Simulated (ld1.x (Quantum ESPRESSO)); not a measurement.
# Zinc: generating and testing an RRKJ potential

Task: generate the file, and judge it by its errors in other configurations, its logarithmic derivatives, its ghosts and its cutoff.

Program: ld1.x (Quantum ESPRESSO) 7.5. Reference atom: PBE, scalar-relativistic, spherical and spin-unpolarised. All values are calculated.

## (1) The atom and the settings

The settings as typed:

| Quantity | Value |
| --- | --- |
| element | zinc (Zn, Z = 30) |
| type | norm-conserving RRKJ (Kleinman–Bylander form) |
| frozen core | [Ar] 3d10 |
| valence charge | 2 |
| reference configuration | 4s1 4p0 (charge +1) |
| partial waves | 4p (bound, empty): rc 1.90 bohr; 4d channel at 0.45 Ry: rc 1.95 bohr; 4s (bound): rc 1.80 bohr |
| local potential | the s channel |
| core correction | not asked for |

The nodes and maxima of the atom's own shells, from an earlier all-electron run, set the scale for the radii.

All-electron outer shells of the reference configuration (PBE, scalar-relativistic, ld1.x):

```tsv
shell	level (eV)	outermost node (bohr)	outermost maximum (bohr)
3d	-19.76	–	0.57
4s	-14.00	0.84	1.99
4p	-7.78	0.91	2.55
4d	-2.33	1.34	5.27
```

## (2) Generation

Input file Zn.in:

```
 &input
   title='Zn', zed=30., rel=1, dft='PBE', iswitch=3,
   config='[Ar] 3d10 4s1 4p0 4d-2',
   nld=3, rlderiv=2.15, eminld=-3.0, emaxld=5.0, deld=0.02
 /
 &inputp
   pseudotype=2, tm=.false., lloc=0,
   nlcc=.false.,
   file_pseudopw='Zn.UPF', file_wfcaegen='ae.wfc', file_wfcncgen='nc.wfc', file_beta='beta', file_chi='chi'
 /
3
4P  2  1   0.00   0.00  1.90  1.90  0.0
4D  3  2  -2.00   0.45  1.95  1.95  0.0
4S  1  0   1.00   0.00  1.80  1.80  0.0
 &test
   configts(1)='4s1 4p0'
 /
```

Launch:

```sh
$ ld1.x < Zn.in > Zn.out
```

Output in Zn.out (without the banner and most projector matrices):

```text
     Program LD1 v.7.5
     --------------------------- All-electron run ----------------------------

     Zn
     scalar relativistic calculation

     atomic number is 30.00
     dft =PBE   lsd =0 sic =0 latt =0  beta=0.20 tr2=1.0E-14
     Exchange-correlation= PBE
                           (   1   4   3   4   0   0   0)
     mesh =1201 r(mesh) =  99.36527 a.u. xmin = -7.00 dx = 0.01250
     1 Ry =  13.60569312 eV, c = 137.03599908

     n l     nl                  e(Ry)          e(Ha)          e(eV)
     1 0     1S 1( 2.00)      -700.8427      -350.4213     -9535.4506
     2 0     2S 1( 2.00)       -85.8347       -42.9173     -1167.8400
     2 1     2P 1( 6.00)       -74.4948       -37.2474     -1013.5532
     3 0     3S 1( 2.00)       -10.2090        -5.1045      -138.8999
     3 1     3P 1( 6.00)        -6.8416        -3.4208       -93.0845
     3 2     3D 1(10.00)        -1.4523        -0.7262       -19.7601
     4 0     4S 1( 1.00)        -1.0288        -0.5144       -13.9976
     4 1     4P 1( 0.00)        -0.5716        -0.2858        -7.7776

     final scf error:  7.7E-15 reached in  33 iterations

     Etot =   -3591.314101 Ry,   -1795.657050 Ha,  -48862.317563 eV

     Ekin =    3648.525534 Ry,    1824.262767 Ha,   49640.718766 eV
     Encl =   -8633.944473 Ry,   -4316.972237 Ha, -117470.798947 eV
     Eh   =    1536.713277 Ry,     768.356639 Ha,   20908.049269 eV
     Exc  =    -142.608439 Ry,     -71.304219 Ha,   -1940.286651 eV

     normalization and overlap integrals

     s(1S/1S) =  1.000000  <r> =   0.0503  <r2> =    0.0034  r(max) =   0.0329
     s(2S/2S) =  1.000000  <r> =   0.2262  <r2> =    0.0604  r(max) =   0.1894
     s(2P/2P) =  1.000000  <r> =   0.1983  <r2> =    0.0482  r(max) =   0.1513
     s(3S/3S) =  1.000000  <r> =   0.6813  <r2> =    0.5366  r(max) =   0.5908
     s(3P/3P) =  1.000000  <r> =   0.7137  <r2> =    0.6021  r(max) =   0.5908
     s(3D/3D) =  1.000000  <r> =   0.8969  <r2> =    1.0766  r(max) =   0.5691
     s(4S/4S) =  1.000000  <r> =   2.4011  <r2> =    6.6447  r(max) =   1.9864
     s(4P/4P) =  1.000000  <r> =   3.1548  <r2> =   11.5875  r(max) =   2.5505

     ------------------------ End of All-electron run ------------------------

     --------------------- Generating NC pseudopotential ---------------------

      Generating local pot.: lloc=0, matching radius rcloc =   1.8000

      Wfc   4P  rcut= 1.913  Estimated cut-off energy=       46.46 Ry
      This function has    0 nodes for 0 < r <    1.913

      Wfc   4D  rcut= 1.962  Estimated cut-off energy=       57.25 Ry
      This function has    0 nodes for 0 < r <    1.962

     ------------------- End of pseudopotential generation -------------------

     [... the all-electron block is printed once more ...]


     Computing logarithmic derivative in   2.15453
     Computing logarithmic derivative in   2.15453
     Computing the partial wave expansion
       no projector for channel:   0
     R is outside the sphere for l=    1 j= 0.00
     R is outside the sphere for l=    2 j= 0.00

     ---------------------- Testing the pseudopotential ----------------------

     Zn
     scalar relativistic calculation

     atomic number is 30.00   valence charge is  2.00
     dft =PBE   lsd =0 sic =0 latt =0  beta=0.20 tr2=1.0E-14
     mesh =1201 r(mesh) =  99.36527 xmin = -7.00 dx = 0.01250

     n l     nl             e AE (Ry)        e PS (Ry)    De AE-PS (Ry)
     1 0     4S   1( 1.00)       -1.02881       -1.02881        0.00000
     2 1     4P   1( 0.00)       -0.57164       -0.57164       -0.00000

     eps = 4.6E-16  iter = 14

     Etot =   -3591.314101 Ry,   -1795.657050 Ha,  -48862.317563 eV
     Etotps =    -1.307452 Ry,      -0.653726 Ha,     -17.788797 eV

     Ekin =       0.448401 Ry,       0.224201 Ha,       6.100810 eV
     Encl =      -1.788044 Ry,      -0.894022 Ha,     -24.327576 eV
     Ehrt =       0.375385 Ry,       0.187693 Ha,       5.107378 eV
     Ecxc =      -0.343195 Ry,      -0.171598 Ha,      -4.669408 eV

     ---------------------- End of pseudopotential test ----------------------
```

Run time: 0.86 s. Hardware: 1 thread of Neoverse-V2, shared host. (Generation and the later configuration tests together.)

Partial waves on a coarse radial grid (AE all-electron, PS pseudo):

```csv
r (bohr),4p AE,4p PS
0.098,0.1291,0.0013
0.195,0.0716,0.0054
0.292,-0.0716,0.0126
0.390,-0.1807,0.0234
0.488,-0.2250,0.0382
0.585,-0.2150,0.0572
0.682,-0.1697,0.0808
0.780,-0.1038,0.1092
0.878,-0.0289,0.1419
0.975,0.0473,0.1779
1.072,0.1214,0.2167
1.170,0.1919,0.2577
1.268,0.2566,0.2996
1.365,0.3145,0.3407
1.463,0.3667,0.3811
1.560,0.4121,0.4191
1.658,0.4520,0.4547
1.755,0.4859,0.4866
1.852,0.5145,0.5146
1.950,0.5385,0.5385
2.047,0.5576,0.5576
2.145,0.5728,0.5728
2.242,0.5839,0.5839
2.340,0.5917,0.5917
2.438,0.5962,0.5962
2.535,0.5978,0.5978
```

## (3) Testing the new file in other configurations

Input file Zn.test.in:

```
 &input
   title='Zn', zed=30., rel=1, dft='PBE', iswitch=2,
   config='[Ar] 3d10 4s1 4p0 4d-2'
 /
 &test
   file_pseudo='Zn.UPF', nconf=6,
   configts(1)='4s1 4p0',
   configts(2)='4s2 4p0',
   configts(3)='4s1.5 4p0',
   configts(4)='4s1 4p1',
   configts(5)='4s0 4p2',
   configts(6)='4s0 4p1'
 /
```

Launch:

```sh
$ ld1.x < Zn.test.in > Zn.test.out
```

Zn.test.out, the pseudopotential blocks:

```text
     ---------------------- Testing the pseudopotential ----------------------

     Zn
     scalar relativistic calculation

     atomic number is 30.00   valence charge is  2.00
     dft =PBE   lsd =0 sic =0 latt =0  beta=0.20 tr2=1.0E-14
     mesh =1201 r(mesh) =  99.36527 xmin = -7.00 dx = 0.01250

     n l     nl             e AE (Ry)        e PS (Ry)    De AE-PS (Ry)
     1 0     4S   1( 1.00)       -1.02881       -1.02881        0.00000
     2 1     4P   1( 0.00)       -0.57164       -0.57164       -0.00000

     eps = 1.1E-15  iter = 12

     Etot =   -3591.314101 Ry,   -1795.657050 Ha,  -48862.317563 eV
     Etotps =    -1.307452 Ry,      -0.653726 Ha,     -17.788797 eV

     Ekin =       0.448401 Ry,       0.224201 Ha,       6.100810 eV
     Encl =      -1.788044 Ry,      -0.894022 Ha,     -24.327576 eV
     Ehrt =       0.375385 Ry,       0.187693 Ha,       5.107378 eV
     Ecxc =      -0.343195 Ry,      -0.171598 Ha,      -4.669408 eV

     ---------------------- End of pseudopotential test ----------------------

     ---------------------- Testing the pseudopotential ----------------------

     Zn
     scalar relativistic calculation

     atomic number is 30.00   valence charge is  2.00
     dft =PBE   lsd =0 sic =0 latt =0  beta=0.20 tr2=1.0E-14
     mesh =1201 r(mesh) =  99.36527 xmin = -7.00 dx = 0.01250

     n l     nl             e AE (Ry)        e PS (Ry)    De AE-PS (Ry)
     1 0     4S   1( 2.00)       -0.43941       -0.44606        0.00665  !
     2 1     4P   1( 0.00)       -0.08200       -0.08668        0.00468

     eps = 5.5E-15  iter = 14

     Etot =   -3592.040867 Ry,   -1796.020433 Ha,  -48872.205716 eV
     Etotps =    -2.039879 Ry,      -1.019939 Ha,     -27.753963 eV
     dEtot_ae =      -0.726766 Ry
     dEtot_ps =      -0.732426 Ry,   Delta E=       0.005660 Ry

     Ekin =       0.721691 Ry,       0.360845 Ha,       9.819101 eV
     Encl =      -3.366752 Ry,      -1.683376 Ha,     -45.806998 eV
     Ehrt =       1.365232 Ry,       0.682616 Ha,      18.574923 eV
     Ecxc =      -0.760049 Ry,      -0.380024 Ha,     -10.340990 eV

     ---------------------- End of pseudopotential test ----------------------

     ---------------------- Testing the pseudopotential ----------------------

     Zn
     scalar relativistic calculation

     atomic number is 30.00   valence charge is  2.00
     dft =PBE   lsd =0 sic =0 latt =0  beta=0.20 tr2=1.0E-14
     mesh =1201 r(mesh) =  99.36527 xmin = -7.00 dx = 0.01250

     n l     nl             e AE (Ry)        e PS (Ry)    De AE-PS (Ry)
     1 0     4S   1( 1.50)       -0.72323       -0.72987        0.00664  !
     2 1     4P   1( 0.00)       -0.31180       -0.31678        0.00498

     eps = 6.6E-15  iter = 12

     Etot =   -3591.751244 Ry,   -1795.875622 Ha,  -48868.265197 eV
     Etotps =    -1.746768 Ry,      -0.873384 Ha,     -23.765987 eV
     dEtot_ae =      -0.437143 Ry
     dEtot_ps =      -0.439315 Ry,   Delta E=       0.002172 Ry

     Ekin =       0.609517 Ry,       0.304759 Ha,       8.292903 eV
     Encl =      -2.612253 Ry,      -1.306126 Ha,     -35.541507 eV
     Ehrt =       0.809184 Ry,       0.404592 Ha,      11.009509 eV
     Ecxc =      -0.553216 Ry,      -0.276608 Ha,      -7.526892 eV

     ---------------------- End of pseudopotential test ----------------------

     ---------------------- Testing the pseudopotential ----------------------

     Zn
     scalar relativistic calculation

     atomic number is 30.00   valence charge is  2.00
     dft =PBE   lsd =0 sic =0 latt =0  beta=0.20 tr2=1.0E-14
     mesh =1201 r(mesh) =  99.36527 xmin = -7.00 dx = 0.01250

     n l     nl             e AE (Ry)        e PS (Ry)    De AE-PS (Ry)
     1 0     4S   1( 1.00)       -0.54398       -0.54723        0.00325
     2 1     4P   1( 1.00)       -0.15440       -0.16136        0.00697  !

     eps = 6.3E-15  iter = 16

     Etot =   -3591.667036 Ry,   -1795.833518 Ha,  -48867.119490 eV
     Etotps =    -1.666365 Ry,      -0.833182 Ha,     -22.672045 eV
     dEtot_ae =      -0.352935 Ry
     dEtot_ps =      -0.358912 Ry,   Delta E=       0.005977 Ry

     Ekin =       0.793976 Ry,       0.396988 Ha,      10.802593 eV
     Encl =      -2.975922 Ry,      -1.487961 Ha,     -40.489481 eV
     Ehrt =       1.140814 Ry,       0.570407 Ha,      15.521572 eV
     Ecxc =      -0.637836 Ry,      -0.318918 Ha,      -8.678200 eV
     Epseu=       0.012603 Ry,       0.006301 Ha,       0.171471 eV

     ---------------------- End of pseudopotential test ----------------------

     ---------------------- Testing the pseudopotential ----------------------

     Zn
     scalar relativistic calculation

     atomic number is 30.00   valence charge is  2.00
     dft =PBE   lsd =0 sic =0 latt =0  beta=0.20 tr2=1.0E-14
     mesh =1201 r(mesh) =  99.36527 xmin = -7.00 dx = 0.01250

     n l     nl             e AE (Ry)        e PS (Ry)    De AE-PS (Ry)
     1 0     4S   1( 0.00)       -0.62419       -0.61580       -0.00839  !
     2 1     4P   1( 2.00)       -0.21038       -0.21728        0.00690  !

     eps = 3.8E-15  iter = 21

     Etot =   -3591.264871 Ry,   -1795.632436 Ha,  -48861.647761 eV
     Etotps =    -1.273085 Ry,      -0.636542 Ha,     -17.321198 eV
     dEtot_ae =       0.049230 Ry
     dEtot_ps =       0.034368 Ry,   Delta E=       0.014862 Ry

     Ekin =       0.909432 Ry,       0.454716 Ha,      12.373458 eV
     Encl =      -2.646464 Ry,      -1.323232 Ha,     -36.006971 eV
     Ehrt =       1.002539 Ry,       0.501270 Ha,      13.640242 eV
     Ecxc =      -0.566648 Ry,      -0.283324 Ha,      -7.709635 eV
     Epseu=       0.028055 Ry,       0.014027 Ha,       0.381707 eV

     ---------------------- End of pseudopotential test ----------------------

     ---------------------- Testing the pseudopotential ----------------------

     Zn
     scalar relativistic calculation

     atomic number is 30.00   valence charge is  2.00
     dft =PBE   lsd =0 sic =0 latt =0  beta=0.20 tr2=1.0E-14
     mesh =1201 r(mesh) =  99.36527 xmin = -7.00 dx = 0.01250

     n l     nl             e AE (Ry)        e PS (Ry)    De AE-PS (Ry)
     1 0     4S   1( 0.00)       -1.11084       -1.09064       -0.02021  !
     2 1     4P   1( 1.00)       -0.63824       -0.63925        0.00101

     eps = 6.6E-15  iter = 20

     Etot =   -3590.849298 Ry,   -1795.424649 Ha,  -48855.993599 eV
     Etotps =    -0.851546 Ry,      -0.425773 Ha,     -11.585869 eV
     dEtot_ae =       0.464803 Ry
     dEtot_ps =       0.455907 Ry,   Delta E=       0.008896 Ry

     Ekin =       0.587535 Ry,       0.293767 Ha,       7.993818 eV
     Encl =      -1.479948 Ry,      -0.739974 Ha,     -20.135720 eV
     Ehrt =       0.288441 Ry,       0.144220 Ha,       3.924438 eV
     Ecxc =      -0.266588 Ry,      -0.133294 Ha,      -3.627112 eV
     Epseu=       0.019015 Ry,       0.009507 Ha,       0.258708 eV

     ---------------------- End of pseudopotential test ----------------------
```

The tests as a table, with energies relative to 4s1 4p0.

```csv
valence configuration,charge,ΔE all-electron (eV),error AE − PS (meV)
4s2 4p0,0,-9.888,+77
4s1.5 4p0,+0.5,-5.948,+30
4s1 4p1,0,-4.802,+81
4s0 4p2,0,0.670,+202
4s0 4p1,+1,6.324,+121
```

## (4) Scattering by logarithmic derivatives

Taken from the files of the generation run. The phase is arctan(r·u′/u) with u = r·R, unwrapped, with energies in Ry. A pole is an energy at which the radial function vanishes at the test radius. The pseudo phase is shifted by a multiple of π to meet the all-electron one at the reference energy. Levels narrower than the energy grid can be missing from the poles. The last column is the largest difference on the grid between −1 and +1 Ry.

```tsv
channel	radius (bohr)	reference (Ry)	poles AE	poles PS	window around the reference with phases within 0.05 rad (Ry)	largest difference near zero (rad)
s	2.15	-1.03	1.78	1.65	below 3.6	0.008
p	2.15	-0.57	3.15	3.11	the whole range	0.004
d	2.15	0.45	-1.29	none	-0.7 to 1.2	0.065
```

Phases (rad) along the scan:

```csv
E (Ry),d AE,d PS,p AE,p PS
-3.00,1.278,-1.716,1.241,1.239
-2.52,1.234,-1.751,1.197,1.195
-2.04,1.134,-1.781,1.133,1.132
-1.56,-0.111,-1.813,1.034,1.033
-1.08,-1.727,-1.849,0.859,0.858
-0.60,-1.860,-1.897,0.502,0.502
-0.12,-1.953,-1.964,-0.180,-0.181
0.36,-2.069,-2.069,-0.832,-0.835
0.84,-2.256,-2.264,-1.162,-1.166
1.32,-2.619,-2.687,-1.328,-1.332
1.80,-3.294,-3.475,-1.426,-1.429
2.28,-3.935,-4.079,-1.491,-1.494
2.76,-4.266,-4.351,-1.539,-1.542
3.24,-4.435,-4.488,-1.578,-1.581
3.72,-4.535,-4.569,-1.612,-1.614
4.20,-4.602,-4.622,-1.643,-1.644
4.68,-4.651,-4.661,-1.674,-1.674
```

## (5) Plane-wave convergence, by spherical Bessel functions

A separate test, outside the generator: the pseudo-atom's Hamiltonian at the reference potential is diagonalised in spherical Bessel functions j_l(qr) that vanish at 20 bohr, with q² up to the cutoff.

All-electron valence levels (Ry): 4p -0.5716, 4s -1.0288. The lowest levels of each channel (Ry) by cutoff; the last column sums, over occupied levels, occupation times the distance from the level at 400 Ry. A positive value at high cutoff is not a bound level.

```csv
cutoff (Ry),p #1,d #1,s #1,f #1,Σ f·Δε (mRy)
8,-0.5659,-0.1877,-1.0112,-0.0495,17.6
10,-0.5682,-0.1879,-1.0212,-0.0495,7.6
12,-0.5699,-0.1885,-1.0244,-0.0495,4.4
18,-0.5715,-0.1943,-1.0252,-0.0495,3.6
21,-0.5716,-0.2054,-1.0260,-0.0495,2.9
30,-0.5716,-2.2228,-1.0281,-0.0495,0.7
40,-0.5716,-4.1190,-1.0287,-0.0495,0.1
400,-0.5717,-4.2028,-1.0288,-0.0495,0.0
```

The sum stays within 10 mRy from 10 Ry and within 1 mRy from 30 Ry. The sum leaves out empty levels, which can need more. Ghost test: ghost state, bound below the all-electron valence or empty levels of the same l: d at -57.2 eV.

## (6) Summary of results

| quantity | value |
| --- | --- |
| cutoffs for 10 and 1 mRy, occupied levels | 10 Ry and 30 Ry |
| bound ghosts | d at -57.18 eV |
| largest test error (AE − PS) | +202 meV, for 4s0 4p2 |
| largest phase difference near zero energy, channels read | 0.065 rad |

**Reading.** It has a bound ghost (d), a state that the atom doesn't have, and that rules the file out. By total energies transferability is poor: the largest error is 202 meV on 0.7 eV, for 4s0 4p2. By its cutoff, 10 Ry for the looser tolerance, it is soft on the atom at that tolerance. The tighter tolerance needs 30 Ry, and converged work needs a cutoff nearer that. Of the channels read, d scatters worst near zero energy, by up to 0.07 rad. All of this concerns the isolated atom, not yet a solid.
